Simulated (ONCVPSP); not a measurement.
# An ONCV potential for As, from input to tests

Do these settings give a usable potential? It is generated, then checked for transferability, scattering, ghosts and hardness.

The numbers are computed with ONCVPSP 4.0.1 (PBEsol, scalar-relativistic, spin-unpolarised reference atom).

### 1 The design

Typed settings, in words:

```
element                 : arsenic (As, Z = 33)
type                    : optimised norm-conserving Vanderbilt (ONCV)
frozen core             : [Ne]
valence charge          : 23
reference configuration : 3s2 3p6 3d10 4s2 4p3
partial waves           : 3s+4s: rc 0.80 bohr, ncon 4, nbas 8, qcut 15.3 1/bohr, 2 projectors; 3p+4p: rc 0.90 bohr, ncon 4, nbas 8, qcut 14.3 1/bohr, 2 projectors; 3d: rc 1.20 bohr, ncon 3, nbas 8, qcut 12.8 1/bohr, 2 projectors, debl 3.9 Ha; f scattering state at 0.06 Ha: rc 0.90 bohr, ncon 5, nbas 9, qcut 14.3 1/bohr, 2 projectors, debl 0.4 Ha
local potential         : polynomial inside 0.65 bohr (lpopt 5, dvloc0 2 Ha)
core correction         : Teter function, fcfact 4.75, rcfact 1.7
```

### 2 Generation

Contents of As.dat:

```
# ATOM AND REFERENCE CONFIGURATION
# atsym  z   nc   nv     iexc    psfile
  As 33.00    3    5  -116133      upf
#
#   n    l    f
    1    0    2.00
    2    0    2.00
    2    1    6.00
    3    0    2.00
    3    1    6.00
    3    2   10.00
    4    0    2.00
    4    1    3.00
#
# PSEUDOPOTENTIAL AND OPTIMIZATION
# lmax
    3
#
#   l,   rc,      ep,       ncon, nbas, qcut
    0    0.80    0.00    4    8   15.30
    1    0.90    0.00    4    8   14.30
    2    1.20    0.00    3    8   12.80
    3    0.90    0.06    5    9   14.30
#
# LOCAL POTENTIAL
# lloc, lpopt,  rc(5),   dvloc0
    4    5    0.65    2.00
#
# VANDERBILT-KLEINMAN-BYLANDER PROJECTORs
# l, nproj, debl
    0    2    1.70
    1    2    1.70
    2    2    3.90
    3    2    0.40
#
# MODEL CORE CHARGE
# icmod, fcfact, rcfact
    3    4.75    1.70
#
# LOG DERIVATIVE ANALYSIS
# epsh1, epsh2, depsh
   -8.00    5.00    0.04
#
# OUTPUT GRID
# rlmax, drl
    6.00    0.01
#
# TEST CONFIGURATIONS
# ncnf
    4
# nvcnf
#   n    l    f
    5
    3    0    2.00
    3    1    6.00
    3    2   10.00
    4    0    2.00
    4    1    2.00
#
    5
    3    0    2.00
    3    1    6.00
    3    2   10.00
    4    0    2.00
    4    1    1.00
#
    5
    3    0    2.00
    3    1    6.00
    3    2   10.00
    4    0    2.00
    4    1    0.00
#
    5
    3    0    2.00
    3    1    6.00
    3    2   10.00
    4    0    2.00
    4    1    2.50
#
```

Run with:

```console
$ oncvpsp.x < As.dat > As.out
```

What the program wrote to As.out (without the consistency checks and plot data):

```text
ONCVPSP  (Optimized Norm-Conservinng Vanderbilt PSeudopotential)
scalar-relativistic version 4.0.1

#   n    l    f        energy (Ha)
    1    0    2.00    -4.3033646E+02
    2    0    2.00    -5.4593339E+01
    2    1    6.00    -4.7884185E+01
    3    0    2.00    -6.9789104E+00
    3    1    6.00    -4.9048089E+00
    3    2   10.00    -1.4935959E+00
    4    0    2.00    -5.3298506E-01
    4    1    3.00    -1.9096982E-01

Reference configufation results
  iterations    24
  all-electron total energy (Ha)   -2.25920662D+03

Begin loop to  construct optimized pseudo wave functions
and semi-local pseudopoentials for all angular momenta

Calculating optimized projector #   1

 for l=   0

    Fraction of norm inside rc  0.830050
    Optimizing pswf for qcut=  15.32 a_B^-1,  ecut= 117.41 Ha
    Residual kinetic energy error=  7.73D-06 Ha

    Energy error per electron        Cutoff
         Ha          eV             Ha
         0.01000     0.27211       73.92
         0.00100     0.02721       90.82
         0.00010     0.00272      103.78
         0.00001     0.00027      116.17

Calculating optimized projector #   2

 for l=   0

    Fraction of norm inside rc  0.040782
    Optimizing pswf for qcut=  15.32 a_B^-1,  ecut= 117.41 Ha
    Residual kinetic energy error=  2.92D-06 Ha

    Energy error per electron        Cutoff
         Ha          eV             Ha
         0.01000     0.27211       58.51
         0.00100     0.02721       80.96
         0.00010     0.00272       97.74
         0.00001     0.00027      110.71

Calculating optimized projector #   1

 for l=   1

    Fraction of norm inside rc  0.874592
    Optimizing pswf for qcut=  14.29 a_B^-1,  ecut= 102.13 Ha
    Residual kinetic energy error=  1.84D-07 Ha

    Energy error per electron        Cutoff
         Ha          eV             Ha
         0.01000     0.27211       53.37
         0.00100     0.02721       67.33
         0.00010     0.00272       79.11
         0.00001     0.00027       88.68

Calculating optimized projector #   2

 for l=   1

    Fraction of norm inside rc  0.026009
    Optimizing pswf for qcut=  14.29 a_B^-1,  ecut= 102.13 Ha
    Residual kinetic energy error=  1.18D-07 Ha

    Energy error per electron        Cutoff
         Ha          eV             Ha
         0.01000     0.27211       37.36
         0.00100     0.02721       52.38
         0.00010     0.00272       65.97
         0.00001     0.00027       76.95

   Wellstate for l =  2  n =  5
     eigenvalue =   2.4064
     asymptotic potential =   2.9064
     half-point radius =  2.9231

Calculating optimized projector #   1

 for l=   2

    Fraction of norm inside rc  0.919122
    Optimizing pswf for qcut=  12.81 a_B^-1,  ecut=  82.10 Ha
    Residual kinetic energy error=  8.78D-06 Ha

    Energy error per electron        Cutoff
         Ha          eV             Ha
         0.01000     0.27211       59.13
         0.00100     0.02721       68.12
         0.00010     0.00272       74.71
         0.00001     0.00027       82.86

Calculating optimized projector #   2

 for l=   2

    Fraction of norm inside rc  0.079326
    Optimizing pswf for qcut=  12.81 a_B^-1,  ecut=  82.10 Ha
    Residual kinetic energy error=  2.09D-05 Ha

    Energy error per electron        Cutoff
         Ha          eV             Ha
         0.01000     0.27211       56.96
         0.00100     0.02721       68.27
         0.00010     0.00272       76.40
         0.00001     0.00027      101.67

   Wellstate for l =  3  n =  4
     eigenvalue =   0.0600
     asymptotic potential =   0.5600
     half-point radius = 44.6227

   Wellstate for l =  3  n =  5
     eigenvalue =   0.4600
     asymptotic potential =   0.9600
     half-point radius = 11.8870

Calculating optimized projector #   1

 for l=   3

    Fraction of norm inside rc  0.000000
    Optimizing pswf for qcut=  14.29 a_B^-1,  ecut= 102.13 Ha
    Residual kinetic energy error=  3.66D-10 Ha

    Energy error per electron        Cutoff
         Ha          eV             Ha
         0.01000     0.27211        0.02
         0.00100     0.02721        0.11
         0.00010     0.00272        0.31
         0.00001     0.00027        0.71

Calculating optimized projector #   2

 for l=   3

    Fraction of norm inside rc  0.000058
    Optimizing pswf for qcut=  14.29 a_B^-1,  ecut= 102.13 Ha
    Residual kinetic energy error=  1.46D-08 Ha

    Energy error per electron        Cutoff
         Ha          eV             Ha
         0.01000     0.27211        1.42
         0.00100     0.02721        4.07
         0.00010     0.00272       13.70
         0.00001     0.00027       36.42

Construct Vanderbilt / Kleinmman-Bylander projectors

B matrix Hermiticity error, ll=   0
   1   2    1.4028E-03

  Orthonormal projector coefficients  3.6487E+01  3.7872E+00

B matrix Hermiticity error, ll=   1
   1   2    6.9009E-04

  Orthonormal projector coefficients  9.3612E+00  1.2302E+00

B matrix Hermiticity error, ll=   2
   1   2   -5.3821E-04

  Orthonormal projector coefficients -8.0502E+00 -4.5240E+00

B matrix Hermiticity error, ll=   3
   1   2    1.3301E-10

  Orthonormal projector coefficients -1.9918E+02 -2.1703E+00

Model core correction analysis
  based on d2Exc/dn_idn_j

d2excae - all-electron derivatives

   -4.684883D-02   -4.421283D-02   -3.658626D-02   -3.134586D-03
   -1.582494D-03
   -4.421295D-02   -4.322545D-02   -3.618155D-02   -3.619752D-03
   -1.819943D-03
   -3.658652D-02   -3.618171D-02   -3.582505D-02   -6.031872D-03
   -3.006464D-03
   -3.134544D-03   -3.619663D-03   -6.031519D-03   -3.106488D-02
   -2.420341D-02
   -1.582509D-03   -1.819949D-03   -3.006420D-03   -2.420363D-02
   -2.482947D-02

d2excps - pseudofunction derivatives with no core correction

   -4.916614D-02   -4.773053D-02   -3.864306D-02   -3.680571D-03
   -1.948123D-03
   -4.773051D-02   -4.660046D-02   -3.771059D-02   -4.242269D-03
   -2.164009D-03
   -3.864321D-02   -3.771068D-02   -3.673180D-02   -5.855689D-03
   -2.891916D-03
   -3.680546D-03   -4.242226D-03   -5.855333D-03   -3.108313D-02
   -2.422460D-02
   -1.948153D-03   -2.164040D-03   -2.891868D-03   -2.422481D-02
   -2.484279D-02

rms 2nd derivative error    1.515672E-03

rmatch, rhocmatch    0.3075  109.3050

Teter function model core charge with specified parameters

d2excps - pseudofunction derivatives with core correction

   -4.108255D-02   -3.962495D-02   -3.530279D-02   -2.941713D-03
   -1.504368D-03
   -3.962500D-02   -3.846604D-02   -3.437288D-02   -3.499975D-03
   -1.718209D-03
   -3.530278D-02   -3.437283D-02   -3.511662D-02   -5.555199D-03
   -2.713749D-03
   -2.941662D-03   -3.499884D-03   -5.554839D-03   -3.101615D-02
   -2.418413D-02
   -1.504373D-03   -1.718211D-03   -2.713700D-03   -2.418434D-02
   -2.481838D-02

rms 2nd derivative error    2.089072E-03

Pseudoatom total energy -319.892910

Diagnostic tests using Vanderbilt-Kleinman-Bylander pseudopotentials
  1 or more projectors used as specified by nproj input data

   l    rcore       rmatch      e in        delta e   norm test  slope test

   0   0.8009124   0.8252298  -6.9789104  -0.0000271   1.0003263   1.0003589
   0   0.8009124   0.8252298  -0.5329851   0.0000457   1.0001926   1.0001544

   1   0.9027025   0.9301105  -4.9048089   0.0000153   1.0002847   1.0003232
   1   0.9027025   0.9301105  -0.1909698   0.0000271   1.0001921   1.0001459

   2   1.2029503   1.2394745  -1.4935959  -0.0000593   1.0001683   1.0001725
   2   1.2029503   1.2394745   2.4064041  -0.0001394   1.0002925   1.0002925

   3   0.9027025   0.9301105   0.0600000   0.0001029   1.0001441   1.0001441
   3   0.9027025   0.9301105   0.4600000   0.0001108   1.0001549   1.0001549

 Testing for bound ghosts
   n   l    E NL Schr. Eq   E Basis Diag.   E Cutoff

   1   0       -6.978938       -6.978846    409.92
   2   0       -0.532939        0.004855    409.92

   2   1       -4.904794       -4.904727    372.48
   3   1       -0.190943        0.318206    372.48

   3   2       -1.493655       -1.493468    238.84

 Testing for highly-localized positive-energy ghosts
       l    <radius>/rc     E Basis Diag.   E Cutoff

       3        0.594298      148.655695    599.97  WARNING - GHOST(+)

       3        0.924821      251.587457    599.97  WARNING - GHOST(+)

Test configuration 0

   n   l     f        eae           eps        diff
   1   0  2.0000 -430.33645609
   2   0  2.0000  -54.59333899
   2   1  6.0000  -47.88418540
   3   0  2.0000   -6.97891045   -6.97893759   -2.71D-05
   3   1  6.0000   -4.90480894   -4.90479364    1.53D-05
   3   2 10.0000   -1.49359592   -1.49365521   -5.93D-05
   4   0  2.0000   -0.53298506   -0.53293935    4.57D-05
   4   1  3.0000   -0.19096982   -0.19094271    2.71D-05

    Total energies and differences
      AE_ref= -2.25920662D+03  AE_tst= -2.25920662D+03  dif=  0.00D+00
      PS_ref= -3.19892910D+02  PS_tst= -3.19892910D+02  dif= -1.48D-12
      PSP excitation error=  1.48D-12

Test configuration 1

   n   l     f        eae           eps        diff
   1   0  2.0000 -430.70007122
   2   0  2.0000  -54.95402540
   2   1  6.0000  -48.24525576
   3   0  2.0000   -7.33851464   -7.33884638   -3.32D-04
   3   1  6.0000   -5.26437289   -5.26463284   -2.60D-04
   3   2 10.0000   -1.85242548   -1.85255468   -1.29D-04
   4   0  2.0000   -0.85928805   -0.85923404    5.40D-05
   4   1  2.0000   -0.49084431   -0.49080591    3.84D-05

    Total energies and differences
      AE_ref= -2.25920662D+03  AE_tst= -2.25887006D+03  dif=  3.37D-01
      PS_ref= -3.19892910D+02  PS_tst= -3.19556336D+02  dif=  3.37D-01
      PSP excitation error= -1.43D-05

Test configuration 2

   n   l     f        eae           eps        diff
   1   0  2.0000 -431.13499770
   2   0  2.0000  -55.38271398
   2   1  6.0000  -48.67472718
   3   0  2.0000   -7.76472608   -7.76573932   -1.01D-03
   3   1  6.0000   -5.69044012   -5.69132281   -8.83D-04
   3   2 10.0000   -2.27687320   -2.27717600   -3.03D-04
   4   0  2.0000   -1.23077025   -1.23073516    3.51D-05
   4   1  1.0000   -0.83408751   -0.83406044    2.71D-05

    Total energies and differences
      AE_ref= -2.25920662D+03  AE_tst= -2.25821072D+03  dif=  9.96D-01
      PS_ref= -3.19892910D+02  PS_tst= -3.18896932D+02  dif=  9.96D-01
      PSP excitation error= -7.53D-05

Test configuration 3

   n   l     f        eae           eps        diff
   1   0  2.0000 -431.62955638
   2   0  2.0000  -55.86714637
   2   1  6.0000  -49.16040720
   3   0  2.0000   -8.24496908   -8.24712595   -2.16D-03
   3   1  6.0000   -6.17039399   -6.17232852   -1.93D-03
   3   2 10.0000   -2.75414620   -2.75476700   -6.21D-04
   4   0  2.0000   -1.63395919   -1.63399620   -3.70D-05

    Total energies and differences
      AE_ref= -2.25920662D+03  AE_tst= -2.25719190D+03  dif=  2.01D+00
      PS_ref= -3.19892910D+02  PS_tst= -3.17877964D+02  dif=  2.01D+00
      PSP excitation error= -2.23D-04

Test configuration 4

   n   l     f        eae           eps        diff
   1   0  2.0000 -430.50826328
   2   0  2.0000  -54.76405495
   2   1  6.0000  -48.05504798
   3   0  2.0000   -7.14923565   -7.14937345   -1.38D-04
   3   1  6.0000   -5.07512448   -5.07520851   -8.40D-05
   3   2 10.0000   -1.66364365   -1.66372652   -8.29D-05
   4   0  2.0000   -0.68935536   -0.68930336    5.20D-05
   4   1  2.5000   -0.33446859   -0.33443420    3.44D-05

    Total energies and differences
      AE_ref= -2.25920662D+03  AE_tst= -2.25907588D+03  dif=  1.31D-01
      PS_ref= -3.19892910D+02  PS_tst= -3.19762160D+02  dif=  1.31D-01
      PSP excitation error= -3.76D-06
```

Wall time 5.5 s (1 thread of AMD EPYC 9R45, shared host).

All-electron and pseudo partial waves u(r) = r·R(r), from the program's wave files:

| r (bohr) | 3d AE | 3d PS | 3p AE | 3p PS |
| --- | --- | --- | --- | --- |
| 0.060 | 0.0607 | 0.0059 | -0.5396 | 0.0514 |
| 0.120 | 0.2740 | 0.0454 | -0.7189 | 0.1962 |
| 0.180 | 0.5489 | 0.1417 | -0.3733 | 0.4093 |
| 0.240 | 0.8018 | 0.3019 | 0.1606 | 0.6557 |
| 0.300 | 0.9943 | 0.5151 | 0.6572 | 0.8980 |
| 0.360 | 1.1200 | 0.7544 | 1.0263 | 1.1042 |
| 0.420 | 1.1852 | 0.9859 | 1.2535 | 1.2523 |
| 0.480 | 1.2024 | 1.1760 | 1.3587 | 1.3328 |
| 0.540 | 1.1850 | 1.3012 | 1.3734 | 1.3488 |
| 0.600 | 1.1440 | 1.3515 | 1.3267 | 1.3111 |
| 0.660 | 1.0879 | 1.3302 | 1.2415 | 1.2339 |
| 0.720 | 1.0232 | 1.2537 | 1.1357 | 1.1328 |
| 0.780 | 0.9543 | 1.1427 | 1.0213 | 1.0205 |
| 0.840 | 0.8843 | 1.0190 | 0.9066 | 0.9063 |
| 0.900 | 0.8154 | 0.8990 | 0.7966 | 0.7964 |
| 0.960 | 0.7488 | 0.7929 | 0.6942 | 0.6940 |
| 1.020 | 0.6855 | 0.7040 | 0.6010 | 0.6008 |
| 1.080 | 0.6259 | 0.6313 | 0.5175 | 0.5174 |
| 1.140 | 0.5704 | 0.5709 | 0.4435 | 0.4434 |
| 1.200 | 0.5189 | 0.5188 | 0.3788 | 0.3787 |
| 1.260 | 0.4714 | 0.4713 | 0.3225 | 0.3224 |
| 1.320 | 0.4278 | 0.4277 | 0.2738 | 0.2737 |
| 1.380 | 0.3879 | 0.3878 | 0.2319 | 0.2318 |
| 1.440 | 0.3515 | 0.3514 | 0.1961 | 0.1961 |
| 1.500 | 0.3182 | 0.3182 | 0.1655 | 0.1654 |
| 1.560 | 0.2880 | 0.2879 | 0.1395 | 0.1394 |

Densities times 4π (e/bohr³); a dash where the program caps the true core:

| r (bohr) | pseudo valence | true core | model core |
| --- | --- | --- | --- |
| 0.060 | 10.89 | – | 498 |
| 0.180 | 49.61 | – | 355.4 |
| 0.300 | 103.3 | 128 | 176.8 |
| 0.420 | 129.7 | 10.53 | 57.79 |
| 0.540 | 110.5 | 0.8131 | 10.93 |
| 0.660 | 69.29 | 0.06078 | 0.812 |
| 0.780 | 35.16 | 0.004605 | 0.0006809 |
| 0.900 | 16.38 | 0.0003486 | 0.009446 |
| 1.020 | 8.046 | 2.702e-05 | 0.0002136 |
| 1.140 | 4.529 | 2.096e-06 | 0.0004962 |
| 1.260 | 2.907 | 1.629e-07 | 5.865e-05 |
| 1.380 | 2.052 | 0 | 4.336e-05 |
| 1.500 | 1.555 | 0 | 1.619e-05 |

### 3 The configuration tests of the same run

The tests as a table, with energies relative to 3s2 3p6 3d10 4s2 4p3.

```tsv
valence configuration	charge	ΔE all-electron (eV)	error AE − PS (meV)
3s2 3p6 3d10 4s2 4p2	+1	9.158	-0.4
3s2 3p6 3d10 4s2 4p1	+2	27.100	-2.0
3s2 3p6 3d10 4s2 4p0	+3	54.823	-6.1
3s2 3p6 3d10 4s2 4p2.5	+0.5	3.558	-0.1
```

### 4 Scattering by logarithmic derivatives

Taken from the files of the generation run. The phase is arctan(r·R′/R) of the radial function R, unwrapped, with energies in Ha. A pole is an energy at which the radial function vanishes at the test radius. The pseudo phase is shifted by a multiple of π to meet the all-electron one at the reference energy. Levels narrower than the energy grid can be missing from the poles. The last column is the largest difference on the grid between −0.5 and +0.5 Ha.

| channel | radius (bohr) | reference (Ha) | poles AE | poles PS | window around the reference with phases within 0.05 rad (Ha) | largest difference near zero (rad) |
| --- | --- | --- | --- | --- | --- | --- |
| s | 0.81 | -0.53 | -3.11 | -3.12 | the whole range | 0.000 |
| p | 0.91 | -0.19 | -2.79 | -2.79 | the whole range | 0.000 |
| d | 1.22 | -1.49 | -0.93 | -0.93 | the whole range | 0.000 |
| f | 0.91 | 0.06 | none | none | the whole range | 0.000 |

Phases (rad) along the scan:

| E (Ha) | d AE | d PS | p AE | p PS |
| --- | --- | --- | --- | --- |
| -7.96 | 1.302 | 1.302 | 0.577 | 0.577 |
| -7.24 | 1.284 | 1.284 | 0.164 | 0.164 |
| -6.52 | 1.260 | 1.260 | -0.428 | -0.428 |
| -5.80 | 1.231 | 1.231 | -0.920 | -0.920 |
| -5.08 | 1.190 | 1.190 | -1.207 | -1.207 |
| -4.36 | 1.131 | 1.131 | -1.374 | -1.374 |
| -3.64 | 1.029 | 1.029 | -1.481 | -1.481 |
| -2.92 | 0.804 | 0.804 | -1.559 | -1.559 |
| -2.20 | -0.009 | -0.009 | -1.619 | -1.619 |
| -1.48 | -1.255 | -1.255 | -1.671 | -1.671 |
| -0.76 | -1.627 | -1.627 | -1.717 | -1.717 |
| -0.04 | -1.806 | -1.805 | -1.762 | -1.762 |
| 0.68 | -1.958 | -1.958 | -1.808 | -1.808 |
| 1.40 | -2.152 | -2.152 | -1.858 | -1.858 |
| 2.12 | -2.469 | -2.470 | -1.915 | -1.915 |
| 2.84 | -3.024 | -3.024 | -1.984 | -1.984 |
| 3.56 | -3.665 | -3.664 | -2.069 | -2.069 |
| 4.28 | -4.070 | -4.069 | -2.183 | -2.183 |
| 5.00 | -4.288 | -4.286 | -2.339 | -2.340 |

### 5 Convergence and ghost test

From the same output: the cutoffs (Ha) at which the residual kinetic energy of the hardest occupied pseudo-wave falls to 1 and 0.1 mHa per electron are 91 Ha and 104 Ha.

The program's own ghost test: no bound ghost flagged; GHOST(+) flagged for f at 4045.1 eV, f at 6846.0 eV.

Cutoff (Ha) at which the first wave of each channel reaches a given error (Ha per electron):

| error | s | p | d | f |
| --- | --- | --- | --- | --- |
| 1.0e-02 | 73.9 | 53.4 | 59.1 | 0.0 |
| 3.2e-03 | 82.9 | 60.7 | 63.8 | 0.1 |
| 1.0e-03 | 90.8 | 67.3 | 68.1 | 0.1 |
| 3.2e-04 | 97.8 | 73.0 | 71.7 | 0.2 |
| 1.0e-04 | 103.8 | 79.1 | 74.7 | 0.3 |
| 3.2e-05 | 109.6 | 84.2 | 77.9 | 0.4 |
| 1.0e-05 | 116.2 | 88.7 | 82.9 | 0.7 |

### 6 What came out

```
                                                quantity                               value
  cutoffs for 1 and 0.1 mHa per electron, occupied waves                    91 Ha and 104 Ha
                                            bound ghosts                          none found
                                          GHOST(+) flags          f at 4045 eV, f at 6846 eV
                            largest test error (AE − PS)  -6.1 meV, for 3s2 3p6 3d10 4s2 4p0
largest phase difference near zero energy, channels read                           0.000 rad
 rms error of d²Exc/dn², without and with the model core                   1.52 and 2.09 mHa
```

In words: The worst unpolarised test, 3s2 3p6 3d10 4s2 4p0, is off by 6.1 meV on 54.8 eV; by total energies transferability rates as good. By its cutoff, 91 Ha for the looser tolerance, it is very hard. It is free of bound ghosts as far as tested. Near zero energy the phases of the channels with partial waves agree within 0.001 rad. The program also flags highly localised states, GHOST(+) (f). These are tests on the free atom; a crystal test is still owed.
